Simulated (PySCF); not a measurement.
# IrSe₃⁺: structure of the singlet

Where does singlet IrSe₃⁺ go from a trigonal planar start, is the end point a minimum, and what are its modes, charges and moments?

Computed with PySCF 2.14.0. Level: PBE, basis Ir def2-SVP with ECP60, Se def2-SVP, scalar-relativistic core potentials, no spin–orbit coupling, density fitting.

**1. Starting geometry**

4 atoms, charge 1, spin multiplicity 1.

Bond lengths: Ir1–Se2 2.176 Å, Ir1–Se3 2.176 Å, Ir1–Se4 2.176 Å. Angles: Se2–Ir1–Se3 120.0°, Se2–Ir1–Se4 120.0°, Se3–Ir1–Se4 120.0°.

Z-matrix (Å, degrees; charge 1 multiplicity 1):
```
Ir
Se 1 2.1756
Se 1 2.1756 2 120.00
Se 1 2.1756 2 120.00 3 180.00
```

**2. Relaxing the singlet from the trigonal planar start**

One driver script runs all steps and calls PySCF; scf.py shows how it sets up the SCF of each step. The optimiser is the driver's own. Before each start the driver seeks the lowest SCF state from one or more starting densities and follows internal instabilities, so scf.py alone need not reach the same state.

The program finds D3h symmetry in the start, which this walk keeps. The walk stops when the largest gradient is under 0.0003 Eh/bohr and the energy has settled too.

The input, scf.py:

```python
from pyscf import gto, scf, dft
mol = gto.M(atom='''
Ir     0.000000    -0.000000     0.000000
Se     2.175586     0.000012    -0.000000
Se    -1.087804     1.884106    -0.000000
Se    -1.087782    -1.884119     0.000000''',
    basis={'Ir': 'def2-SVP', 'Se': 'def2-SVP'},
    ecp={'Ir': 'def2-SVP'},
    charge=1, spin=0)
mf = dft.RKS(mol, xc='PBE')
mf.grids.atom_grid = (50, 194)
aux = {'Ir': 'def2-universal-JKFIT', 'Se': 'def2-universal-JKFIT'}
mf = mf.density_fit(auxbasis=aux)
mf.kernel()
```

Energy and gradient, step by step:

```
step   energy (Eh)  change (kJ/mol)  largest symmetric gradient (Eh/bohr)
   0  -7306.910594             0.00                               0.02522
   1  -7306.913536            -7.72                               0.00109
   2  -7306.913540            -7.73                               0.00010
   3  -7306.913540            -7.73                               0.00000
```

The walk ran for 13 s (4 threads, shared host).

Geometry (Å) and forces (eV/Å) at some steps:

```
step 0
Ir   0.000   0.000   0.000   0.012   0.000   0.000
Se   2.176   0.000   0.000   1.296   0.000   0.000
Se  -1.088   1.884   0.000  -0.654   1.121   0.000
Se  -1.088  -1.884   0.000  -0.654  -1.121   0.000
step 1
Ir   0.000   0.000   0.000   0.012   0.000   0.000
Se   2.217   0.000   0.000   0.055   0.000   0.000
Se  -1.109   1.920   0.000  -0.034   0.046   0.000
Se  -1.109  -1.920   0.000  -0.034  -0.046   0.000
step 2
Ir   0.000   0.000   0.000   0.012   0.000   0.000
Se   2.219   0.000   0.000   0.004   0.000   0.000
Se  -1.109   1.922   0.000  -0.008   0.002   0.000
Se  -1.109  -1.922   0.000  -0.008  -0.002   0.000
step 3
Ir   0.000   0.000   0.000   0.014   0.002   0.000
Se   2.219   0.000   0.000  -0.002   0.000   0.000
Se  -1.110   1.922   0.000  -0.005  -0.003   0.000
Se  -1.110  -1.922   0.000  -0.006   0.001   0.000
```

End point (D3h, 3 steps, 7.7 kJ/mol gained): Ir–Se 2.219 Å (×3); Se–Ir–Se 120.0° (×3).

**3. Hessian and properties**

On the finer grid the gradient is checked again; gradients at displacements of ±0.01 bohr then give force constants and infrared intensities.

scf.py, as its differences from that of step 2:

```diff
@@ -3,4 +3,4 @@
-Ir     0.000000    -0.000000     0.000000
-Se     2.175586     0.000012    -0.000000
-Se    -1.087804     1.884106    -0.000000
-Se    -1.087782    -1.884119     0.000000''',
+Ir    -0.000000    -0.000000    -0.000000
+Se     2.219150     0.000013    -0.000000
+Se    -1.109586     1.921834     0.000000
+Se    -1.109564    -1.921846    -0.000000''',
@@ -11 +11 @@
-mf.grids.atom_grid = (50, 194)
+mf.grids.atom_grid = (75, 302)
```

The driver hands on the density of the step before, so the log starts near convergence.

SCF at the final geometry:

```text
init E= -7306.91356173494
  HOMO = -0.418497766297305  LUMO = -0.389505394447834  gap/eV = 0.78892
cycle= 1 E= -7306.91356162117  delta_E= 1.14e-07  |g|= 0.000546  |ddm|= 0.000809
  HOMO = -0.4184974825057  LUMO = -0.389560084333353  gap/eV = 0.78743
cycle= 2 E= -7306.91355486351  delta_E= 6.76e-06  |g|= 0.00421  |ddm|= 0.00624
  HOMO = -0.418497741174538  LUMO = -0.389499546134225  gap/eV = 0.78908
cycle= 3 E= -7306.91356173626  delta_E= -6.87e-06  |g|= 5.21e-05  |ddm|= 0.00553
  HOMO = -0.418497754657843  LUMO = -0.389500416619631  gap/eV = 0.78906
cycle= 4 E= -7306.91356173689  delta_E= -6.33e-10  |g|= 1.31e-06  |ddm|= 3.99e-05
  HOMO = -0.418497754663087  LUMO = -0.389500399747871  gap/eV = 0.78906
cycle= 5 E= -7306.91356173689  delta_E= -3.64e-12  |g|= 2.53e-07  |ddm|= 1.42e-06
  HOMO = -0.41849775490067  LUMO = -0.389500392014575  gap/eV = 0.78906
Extra cycle  E= -7306.91356173691  delta_E= -1.82e-11  |g|= 1.7e-06  |ddm|= 2.1e-06
converged SCF energy = -7306.91356173691
```

The whole step took 39 s.

Geometry: D3h; Ir–Se 2.219 Å (×3); Se–Ir–Se 120.0° (×3).

Modes, for the most abundant isotopes:

```json
{"symmetry": "a2''", "ω (cm⁻¹)": "60", "IR (km/mol)": "1.8"}
{"symmetry": "e'", "ω (cm⁻¹)": "95", "IR (km/mol)": "6.5"}
{"symmetry": "a1'", "ω (cm⁻¹)": "302", "IR (km/mol)": "0.0"}
{"symmetry": "e'", "ω (cm⁻¹)": "359", "IR (km/mol)": "3.9"}
```

Every mode is real; the point is a minimum.

Constants and moments:

```yaml
Dipole_moment_about_the_centre_of_mass: 0.00 D
Highest_occupied_level: -11.39 eV
Lowest_empty_level: -10.60 eV
Rotational_constants: 0.02856, 0.02856, 0.01428 cm⁻¹
Zero-point_energy: 7.6 kJ/mol
Principal_polarisabilities: 52.9, 136.7, 136.7 bohr³
Principal_traceless_quadrupole_moments_about_the_centre_of_mass: -14.07, 7.03, 7.03 D Å
Entropy_at_298.15_K_and_1_bar: 364.3 J/(mol K)
Heat_capacity_Cp_at_298.15_K: 77.9 J/(mol K)
Enthalpy_at_298.15_K_above_0_K: 18.90 kJ/mol
Rotational_symmetry_number: 6
```

Populations by atom (charges in e):

| atom | Mulliken | Löwdin | polar tensor | Mayer order to Ir1 |
| --- | --- | --- | --- | --- |
| Ir1 | 0.25 | -0.58 | 0.36 | – |
| Se2,3,4 | 0.25 | 0.53 | 0.21 | 1.66 |

Mulliken populations on Ir1 (outside its core potential): s 2.92, p 6.24, d 7.56, f 0.03.

**4. Stability of the closed shell**

At the lowest minimum the closed shell is tested against spin polarisation, on the (50, 194) grid. It is stable.

**5. Outcome**

```
                            quantity                                     value
                             minimum                              singlet, D3h
                            geometry  Ir–Se 2.219 Å (×3); Se–Ir–Se 120.0° (×3)
                  wavenumbers (cm⁻¹)   60 (a2''), 95 (e'), 302 (a1'), 359 (e')
      dipole moment (centre of mass)                                    0.00 D
highest occupied, lowest empty level                         -11.39, -10.60 eV
          polar-tensor charge of Ir1                                   +0.36 e
                   zero-point energy                                7.6 kJ/mol
                 entropy at 298.15 K                           364.3 J/(mol K)
```

In words: The molecule stays D3h, as typed, and the end point is a minimum. In the infrared the band at 95 cm⁻¹ (e', bend) leads. Only this shape and spin were tried, so other structures or states may lie lower. The soft modes, below some 90 cm⁻¹, carry numerical noise of tens of cm⁻¹, and the entropy with them. A two-component treatment could change these values noticeably.

The search up to here took 75 s.
